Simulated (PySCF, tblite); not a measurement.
**C₅H₁₀BrFSi: geometry, infrared bands and NMR shifts**

What infrared bands and NMR shifts should C₅H₁₀BrFSi (`C=C(C)[C@@H](C)[Si@@H](F)Br`) show?

Computed with tblite 0.8.0 and PySCF 2.14.0, with density-fitted response routines of our own, on a single molecule in the gas phase. Atoms count from 0, in the outputs and in this text.

### Step 1. Starting geometry

18 atoms, charge 0, multiplicity 1; geometry from: force field or distance geometry start.

Bonds of the start (Å): C0–C1 1.33, C1–C2 1.49, C1–C3 1.48, C3–C4 1.54, C3–Si5 1.84, Si5–F6 1.69, Si5–Br7 2.27, C0–H8 1.08, C0–H9 1.11, C2–H10 1.13, C2–H11 1.11, C2–H12 1.10, C3–H13 1.10, C4–H14 1.10, C4–H15 1.12, C4–H16 1.09, Si5–H17 1.47.

### Step 2. Geometry optimisation with GFN2-xTB

What the job is given:

```
{"job": {"kind": "relax", "xc": "GFN2-xTB", "basis": "xTB"}, "charge": 0, "multiplicity": 1}
C     -0.928500    -1.434400    -0.808500
C     -0.829500    -0.199900    -0.322700
C     -2.062100     0.527900     0.091200
C      0.458100     0.512500    -0.132100
C      0.618600     0.836300     1.366700
Si     1.890000    -0.538400    -0.628500
F      1.683300    -1.045000    -2.228900
Br     3.814700     0.645200    -0.464400
H     -0.072500    -2.020200    -1.114800
H     -1.932300    -1.904700    -0.918300
H     -2.950100     0.120100    -0.474400
H     -1.904700     1.588700    -0.211100
H     -2.237900     0.419300     1.174900
H      0.448400     1.479800    -0.651700
H     -0.351700     0.783400     1.886500
H      0.990700     1.888000     1.459900
H      1.314000     0.098300     1.771200
H      2.042800    -1.750600     0.193300
```

Command:

```sh
OMP_NUM_THREADS=1 python probes_run.py task.json out
```

This one command runs all jobs of the session in turn.

Standard output:

```text
step      E/eV     max force
  0    -718.71019    2.295
  1    -718.92029    0.996
  2    -718.99286    1.018
  3    -719.02733    0.610
  4    -719.06550    0.558
  5    -719.08862    0.381
  6    -719.10515    0.314
  7    -719.12047    0.340
  8    -719.13091    0.257
  9    -719.13833    0.215
 10    -719.14506    0.206
 11    -719.15300    0.241
 12    -719.16088    0.227
 13    -719.16675    0.185
 14    -719.17031    0.115
 15    -719.17288    0.121
 16    -719.17565    0.137
 17    -719.17865    0.148
 18    -719.18130    0.113
 19    -719.18369    0.115
 20    -719.18652    0.151
 21    -719.19029    0.178
 22    -719.19489    0.205
 23    -719.19956    0.170
 24    -719.20381    0.162
 25    -719.20798    0.169
 26    -719.21226    0.148
 27    -719.21574    0.122
 28    -719.21825    0.108
 29    -719.22046    0.111
 30    -719.22292    0.140
 31    -719.22624    0.162
 32    -719.23057    0.186
 33    -719.23530    0.214
 34    -719.23955    0.162
 35    -719.24339    0.247
 36    -719.24818    0.195
 37    -719.25574    0.165
 38    -719.26369    0.195
 39    -719.27133    0.197
 40    -719.27543    0.177
 41    -719.27953    0.206
 42    -719.28454    0.140
 43    -719.28990    0.122
 44    -719.29346    0.080
 45    -719.29475    0.093
 46    -719.29591    0.087
 47    -719.29712    0.086
 48    -719.29807    0.061
 49    -719.29868    0.057
 50    -719.29916    0.049
 51    -719.29961    0.046
 52    -719.30006    0.047
 53    -719.30054    0.058
 54    -719.30099    0.050
 55    -719.30133    0.037
 56    -719.30153    0.034
 57    -719.30166    0.023
 58    -719.30178    0.030
 59    -719.30194    0.038
 60    -719.30206    0.035
 61    -719.30215    0.031
 62    -719.30227    0.029
 63    -719.30242    0.031
 64    -719.30259    0.033
 65    -719.30276    0.030
 66    -719.30294    0.033
 67    -719.30317    0.037
 68    -719.30350    0.055
 69    -719.30390    0.060
 70    -719.30426    0.045
 71    -719.30447    0.025
 72    -719.30458    0.021
 73    -719.30466    0.020
 74    -719.30476    0.021
 75    -719.30489    0.029
 76    -719.30506    0.034
 77    -719.30526    0.033
 78    -719.30546    0.028
 79    -719.30564    0.028
 80    -719.30582    0.027
 81    -719.30604    0.032
 82    -719.30633    0.041
 83    -719.30672    0.051
 84    -719.30719    0.048
 85    -719.30768    0.043
 86    -719.30812    0.049
 87    -719.30859    0.054
 88    -719.30910    0.079
 89    -719.30958    0.121
 90    -719.31050    0.094
 91    -719.31142    0.055
 92    -719.31213    0.071
 93    -719.31305    0.102
 94    -719.31397    0.070
 95    -719.31467    0.135
 96    -719.31572    0.060
 97    -719.31647    0.046
 98    -719.31739    0.085
 99    -719.31812    0.110
100    -719.31922    0.120
101    -719.32017    0.068
102    -719.32077    0.107
103    -719.32116    0.062
104    -719.32156    0.044
105    -719.32206    0.067
106    -719.32263    0.071
107    -719.32386    0.099
108    -719.32530    0.102
109    -719.32624    0.131
110    -719.32593    0.208
111    -719.32753    0.068
112    -719.32789    0.056
113    -719.32861    0.049
114    -719.32920    0.045
115    -719.32974    0.050
116    -719.33035    0.064
117    -719.33098    0.074
118    -719.33166    0.075
119    -719.33212    0.074
120    -719.33290    0.096
121    -719.33358    0.093
122    -719.33493    0.051
123    -719.33558    0.072
124    -719.33683    0.074
125    -719.33755    0.071
126    -719.33801    0.058
127    -719.33843    0.046
128    -719.33886    0.065
129    -719.33931    0.071
130    -719.33992    0.053
131    -719.34063    0.056
132    -719.34141    0.080
133    -719.34221    0.085
134    -719.34303    0.090
135    -719.34380    0.052
136    -719.34459    0.072
137    -719.34544    0.069
138    -719.34653    0.084
139    -719.34764    0.132
140    -719.34902    0.102
141    -719.35051    0.062
142    -719.35193    0.068
143    -719.35282    0.073
144    -719.35430    0.085
145    -719.35518    0.063
146    -719.35573    0.120
147    -719.35639    0.081
148    -719.35691    0.059
149    -719.35774    0.064
150    -719.35838    0.078
151    -719.35897    0.068
152    -719.35955    0.048
153    -719.36020    0.055
154    -719.36141    0.095
155    -719.36279    0.115
156    -719.36432    0.113
157    -719.36588    0.109
158    -719.36741    0.087
159    -719.36853    0.126
160    -719.37022    0.097
161    -719.37174    0.075
162    -719.37300    0.068
163    -719.37380    0.064
164    -719.37486    0.080
165    -719.37564    0.123
166    -719.37645    0.070
167    -719.37710    0.051
168    -719.37734    0.072
169    -719.37780    0.062
170    -719.37814    0.041
171    -719.37871    0.045
172    -719.37920    0.053
173    -719.37965    0.060
174    -719.38031    0.042
175    -719.38086    0.044
176    -719.38133    0.048
177    -719.38156    0.039
178    -719.38183    0.046
179    -719.38205    0.036
180    -719.38224    0.039
181    -719.38239    0.036
182    -719.38250    0.021
183    -719.38261    0.028
184    -719.38273    0.026
185    -719.38288    0.034
186    -719.38299    0.032
187    -719.38308    0.027
188    -719.38314    0.016
189    -719.38319    0.014
190    -719.38322    0.012
191    -719.38325    0.014
192    -719.38328    0.015
193    -719.38330    0.014
194    -719.38333    0.011
195    -719.38337    0.012
196    -719.38339    0.012
197    -719.38342    0.012
198    -719.38346    0.014
199    -719.38352    0.019
200    -719.38362    0.024
201    -719.38376    0.030
202    -719.38394    0.034
203    -719.38413    0.028
204    -719.38430    0.033
205    -719.38444    0.029
206    -719.38455    0.026
207    -719.38462    0.035
208    -719.38473    0.019
209    -719.38482    0.012
210    -719.38486    0.016
211    -719.38490    0.017
212    -719.38495    0.022
213    -719.38501    0.021
214    -719.38509    0.030
215    -719.38517    0.026
216    -719.38521    0.023
217    -719.38524    0.011
218    -719.38526    0.009
```

Hardware: 1 thread of Arm Neoverse N1, shared host.

Along the way: (not every step is listed)

| step | energy from step 0 (eV) | largest force (eV/Å) |
| --- | --- | --- |
| 0 | 0.0000 | 2.2949 |
| 1 | -0.2101 | 0.9962 |
| 2 | -0.2827 | 1.0178 |
| 3 | -0.3171 | 0.6097 |
| 4 | -0.3553 | 0.5584 |
| 5 | -0.3784 | 0.3813 |
| 6 | -0.3950 | 0.3139 |
| 7 | -0.4103 | 0.3398 |
| 8 | -0.4207 | 0.2565 |
| 28 | -0.5081 | 0.1078 |
| 48 | -0.5879 | 0.0612 |
| 68 | -0.5933 | 0.0547 |
| 88 | -0.5989 | 0.0792 |
| 108 | -0.6151 | 0.1020 |
| 128 | -0.6287 | 0.0649 |
| 148 | -0.6467 | 0.0586 |
| 168 | -0.6671 | 0.0719 |
| 188 | -0.6730 | 0.0165 |
| 208 | -0.6745 | 0.0186 |
| 213 | -0.6748 | 0.0207 |
| 214 | -0.6749 | 0.0297 |
| 215 | -0.6750 | 0.0261 |
| 216 | -0.6750 | 0.0227 |
| 217 | -0.6750 | 0.0107 |
| 218 | -0.6751 | 0.0086 |

Distances of close pairs at the start and the end, largest changes first:

| bond | before (Å) | after (Å) | change (Å) |
| --- | --- | --- | --- |
| Si5–F6 | 1.691 | 1.607 | -0.084 |
| Si5–Br7 | 2.265 | 2.204 | -0.061 |
| C3–Si5 | 1.844 | 1.896 | +0.052 |
| C2–H10 | 1.129 | 1.087 | -0.042 |
| C0–H9 | 1.114 | 1.076 | -0.038 |
| C4–H15 | 1.119 | 1.089 | -0.031 |
| Si5–H17 | 1.472 | 1.444 | -0.028 |
| C1–C3 | 1.484 | 1.510 | +0.026 |

The next job starts from the end point, and lists it.

### Step 3. Harmonic vibrations with GFN2-xTB

What the job is given:

```
{"job": {"kind": "ir", "xc": "GFN2-xTB", "basis": "xTB"}, "charge": 0, "multiplicity": 1}
C     -1.146730    -1.483505     0.291644
C     -0.904732    -0.233362    -0.071505
C     -1.879216     0.565466    -0.880345
C      0.383315     0.480785     0.260347
C      0.856027     0.243885     1.696524
Si     1.691992    -0.038541    -1.010234
F      1.190092     0.388037    -2.476143
Br     3.546209     1.110184    -0.692666
H     -0.447043    -2.066974     0.864725
H     -2.071526    -1.972808     0.038923
H     -2.758345    -0.023085    -1.129663
H     -1.412444     0.905323    -1.804816
H     -2.196804     1.448072    -0.324332
H      0.205358     1.558173     0.147498
H      0.060216     0.491204     2.396682
H      1.718383     0.869256     1.921924
H      1.139789    -0.792773     1.860763
H      2.016700    -1.443019    -1.100983
```

Standard output:

```text
mode    cm-1     km/mol
  1      27.7      1.85
  2      35.5      0.93
  3      80.4      3.49
  4     134.0      4.22
  5     160.8     10.01
  6     168.2     13.26
  7     178.2     12.27
  8     224.8      5.26
  9     268.2      8.49
 10     286.3      4.42
 11     394.5      4.95
 12     430.6     15.76
 13     494.6     12.84
 14     511.6     16.52
 15     652.3     98.37
 16     655.8    254.44
 17     670.0    103.13
 18     741.4     24.39
 19     826.4    187.45
 20     861.5     76.02
 21     884.5     21.20
 22     959.5      2.50
 23    1007.9      5.02
 24    1017.0     11.01
 25    1044.7      1.90
 26    1082.8      4.40
 27    1107.3      1.47
 28    1199.1      8.31
 29    1243.3     31.99
 30    1317.6     23.57
 31    1402.8      5.30
 32    1417.2      7.85
 33    1431.9      2.39
 34    1481.6      5.21
 35    1485.4      4.27
 36    1503.7      5.44
 37    1510.8      4.75
 38    1721.2     26.18
 39    2422.0    193.12
 40    2900.8     31.93
 41    2995.6     23.56
 42    3011.9     21.72
 43    3021.3     37.96
 44    3026.0     29.62
 45    3039.1     16.84
 46    3045.8     28.57
 47    3110.8     18.19
 48    3131.3     54.25
```

Hardware: 1 thread of Arm Neoverse N1, shared host.

Which atoms move in the most intense modes:

| cm⁻¹ | km/mol | atoms |
| --- | --- | --- |
| 652 | 98.4 | H17 90 % |
| 656 | 254.4 | H17 81 % |
| 670 | 103.1 | H9 26 %, H8 24 %, Si5 19 %, C3 13 % |
| 826 | 187.4 | F6 50 %, Si5 38 % |
| 862 | 76.0 | C3 28 %, C2 12 %, H15 12 % |
| 2422 | 193.1 | H17 97 % |
| 3021 | 38.0 | H15 77 %, H14 14 % |
| 3131 | 54.2 | H9 46 %, H8 44 % |

### Step 4. NMR shieldings: PBE0/pcSseg-1

Same as in step 3 but for these lines:

```diff
@@ -1,2 +1,2 @@
-{"job": {"kind": "ir", "xc": "GFN2-xTB", "basis": "xTB"}, "charge": 0, "multiplicity": 1}
+{"job": {"kind": "nmr", "xc": "PBE0", "basis": "pcSseg-1"}, "charge": 0, "multiplicity": 1}
 C     -1.146730    -1.483505     0.291644
```

Method: GIAO PBE0/pcSseg-1 NMR shielding, non-relativistic, gas phase.

Standard output:

```text
coarse grid: 69664 points
cycle   1  E = -3158.9741786719  dE = -4.270e-01  |g| = 9.316e-01  |ddm| = 3.874e+00
cycle   2  E = -3158.9168788796  dE =  5.730e-02  |g| = 9.693e-01  |ddm| = 1.265e+00
cycle   3  E = -3159.0615853520  dE = -1.447e-01  |g| = 2.292e-01  |ddm| = 8.814e-01
cycle   4  E = -3159.0684855972  dE = -6.900e-03  |g| = 5.378e-02  |ddm| = 1.703e-01
cycle   5  E = -3159.0690345774  dE = -5.490e-04  |g| = 1.250e-02  |ddm| = 5.742e-02
cycle   6  E = -3159.0690699114  dE = -3.533e-05  |g| = 3.818e-03  |ddm| = 1.574e-02
cycle   7  E = -3159.0690730642  dE = -3.153e-06  |g| = 1.355e-03  |ddm| = 4.364e-03
final grid: 146368 points
cycle   8  E = -3159.0690896451  dE =  7.625e-07  |g| = 2.281e-03  |ddm| = 3.711e-03
cycle   9  E = -3159.0690869766  dE =  2.669e-06  |g| = 3.966e-03  |ddm| = 5.401e-03
cycle  10  E = -3159.0690909244  dE = -3.948e-06  |g| = 1.807e-04  |ddm| = 3.479e-03
cycle  11  E = -3159.0690909317  dE = -7.345e-09  |g| = 2.692e-05  |ddm| = 1.884e-04
cycle  12  E = -3159.0690909318  dE = -1.010e-10  |g| = 6.714e-06  |ddm| = 2.225e-05
converged SCF energy = -3159.0690909318

GIAO shielding tensors (ppm)
atom      isotropic    diamagn.    paramagn.     s11        s22        s33       span
  0 C       70.487     254.169    -183.682    -38.758     90.945    159.274    198.033
  1 C       31.743     262.891    -231.148    -87.108     24.420    157.917    245.025
  2 C      157.154     246.407     -89.254    135.368    149.066    187.027     51.659
  3 C      148.549     254.891    -106.342    136.029    143.672    165.946     29.917
  4 C      171.450     246.694     -75.244    153.086    176.267    184.997     31.911
  5 Si     327.910     876.759    -548.849    298.983    319.711    365.035     66.052
  6 F      336.929     469.531    -132.602    303.175    338.477    369.134     65.960
  7 Br    2527.234    3125.451    -598.217   2230.012   2496.142   2855.549    625.536
  8 H       26.660      33.436      -6.777     23.138     24.742     32.100      8.962
  9 H       26.293      31.505      -5.212     23.610     25.044     30.225      6.615
 10 H       29.784      29.864      -0.080     25.612     27.837     35.903     10.291
 11 H       29.452      29.977      -0.525     24.657     30.242     33.457      8.800
 12 H       29.758      29.670       0.088     26.019     28.006     35.251      9.232
 13 H       29.769      34.438      -4.668     26.582     29.684     33.043      6.460
 14 H       30.500      30.481       0.019     25.941     28.055     37.504     11.563
 15 H       30.309      29.882       0.426     24.227     30.572     36.127     11.900
 16 H       30.581      31.404      -0.824     27.313     28.414     36.014      8.701
 17 H       26.301      28.937      -2.635     22.660     24.476     31.768      9.108
```

It took 86 s on 1 thread of Arm Neoverse N1, shared host; peak memory 0.9 GiB.

The references, computed at this level on geometries of the same kind, shield at (ppm): 1H TMS 31.72, 13C TMS 186.9, 29Si TMS 349.2, 19F CFCl3 170.9, 79Br HBr 2622. Their shielding less the atom's gives the shift. The references are single molecules in the gas phase, so shifts against H2O, NH3, PH3, H3PO4 or CFCl3 are not on the usual liquid scales and can be off by tens of ppm. Atoms listed in one row are averaged.

| atoms | environment | σ (ppm) | δ (ppm) | δ scaled to CDCl3 |
| --- | --- | --- | --- | --- |
| C1 | fully substituted alkene carbon | 31.7 | 155.2 | 149.5 |
| C0 | terminal =CH2 carbon | 70.5 | 116.4 | 111.7 |
| C3 | allylic sp3 CH bonded to Si | 148.5 | 38.4 | 35.5 |
| C2 | allylic methyl carbon | 157.2 | 29.8 | 27.1 |
| C4 | methyl carbon | 171.5 | 15.5 | 13.2 |
| H9 | hydrogen on a terminal =CH2 carbon | 26.29 | 5.42 | 5.22 |
| H17 | hydrogen on a silicon bonded to C, Br, F | 26.30 | 5.42 | – |
| H8 | hydrogen on a terminal =CH2 carbon | 26.66 | 5.06 | 4.87 |
| H10, H11, H12 | hydrogen on an allylic methyl carbon | 29.66 | 2.05 | 2.04 |
| H13 | hydrogen on an allylic sp3 CH bonded to Si | 29.77 | 1.95 | 1.94 |
| H14, H15, H16 | hydrogen on a methyl carbon | 30.46 | 1.25 | 1.29 |
| Si5 | silicon bonded to C, Br, F, H | 327.9 | 21.2 | – |
| F6 | fluorine bonded to Si | 336.9 | -166.0 | – |
| Br7 | bromine bonded to Si | 2527 | 95 | – |

The scaled column applies a straight-line fit of computed shieldings to shifts measured in CDCl3, with any fitted terms for Cl, Br or S neighbours, and one for carbons that bear F (root-mean-square error 0.16 ppm for H, 1.9 ppm for C).

Charges from the same density, by scheme (e):

| atoms | Mulliken | IAO | Hirshfeld | ESP fit |
| --- | --- | --- | --- | --- |
| C0 | -0.06 | -0.35 | -0.12 | -0.66 |
| C1 | -0.43 | 0.03 | 0.02 | 0.41 |
| C2 | -0.14 | -0.42 | -0.12 | -0.53 |
| C3 | -0.54 | -0.40 | -0.11 | -0.11 |
| C4 | -0.21 | -0.41 | -0.12 | -0.51 |
| Si5 | 1.12 | 1.15 | 0.41 | 0.23 |
| F6 | -0.41 | -0.53 | -0.19 | -0.21 |
| Br7 | -0.37 | -0.26 | -0.10 | -0.12 |

Mayer bond orders: C0–C1 1.95, C1–C2 1.06, C1–C3 0.97, C3–C4 1.05, C3–Si5 0.86, Si5–F6 0.94, Si5–Br7 0.93.

### Step 5. Results

| quantity | value |
| --- | --- |
| strongest single infrared mode (GFN2-xTB) | 656 cm⁻¹, 254 km/mol |
| zero-point energy (GFN2-xTB) | 86.2 kcal/mol |
| 13C shifts against TMS (PBE0/pcSseg-1) | 155.2, 116.4, 38.4, 29.8, 15.5 ppm |
| 1H shifts against TMS (PBE0/pcSseg-1, means over atoms taken as alike) | 5.42, 5.42, 5.06, 2.05, 1.95, 1.25 ppm |
| 29Si shifts against TMS (PBE0/pcSseg-1) | 21.2 ppm |
| 19F shifts against CFCl3 (PBE0/pcSseg-1) | -166.0 ppm |
| 79Br shifts against HBr (PBE0/pcSseg-1) | 95 ppm |

**Reading.** The optimisation took 218 steps and gained 0.675 eV; among the close pairs (by a distance rule), Si5–F6 changed most, from 1.691 to 1.607 Å. No mode is imaginary among the 48: a minimum at this level. GFN2-xTB is a fitted tight-binding method: band positions and strengths are rough. Its intensities can rank the bands wrongly. C1 (fully substituted alkene carbon) lies farthest downfield among carbon, at 155.2 ppm; the olefinic region. At PBE0/pcSseg-1: Shielding is most anisotropic at Br7 (span 626 ppm, paramagnetic term -598 ppm). Spin-orbit coupling is left out, which matters for shieldings and couplings at and beside the heavy atoms.
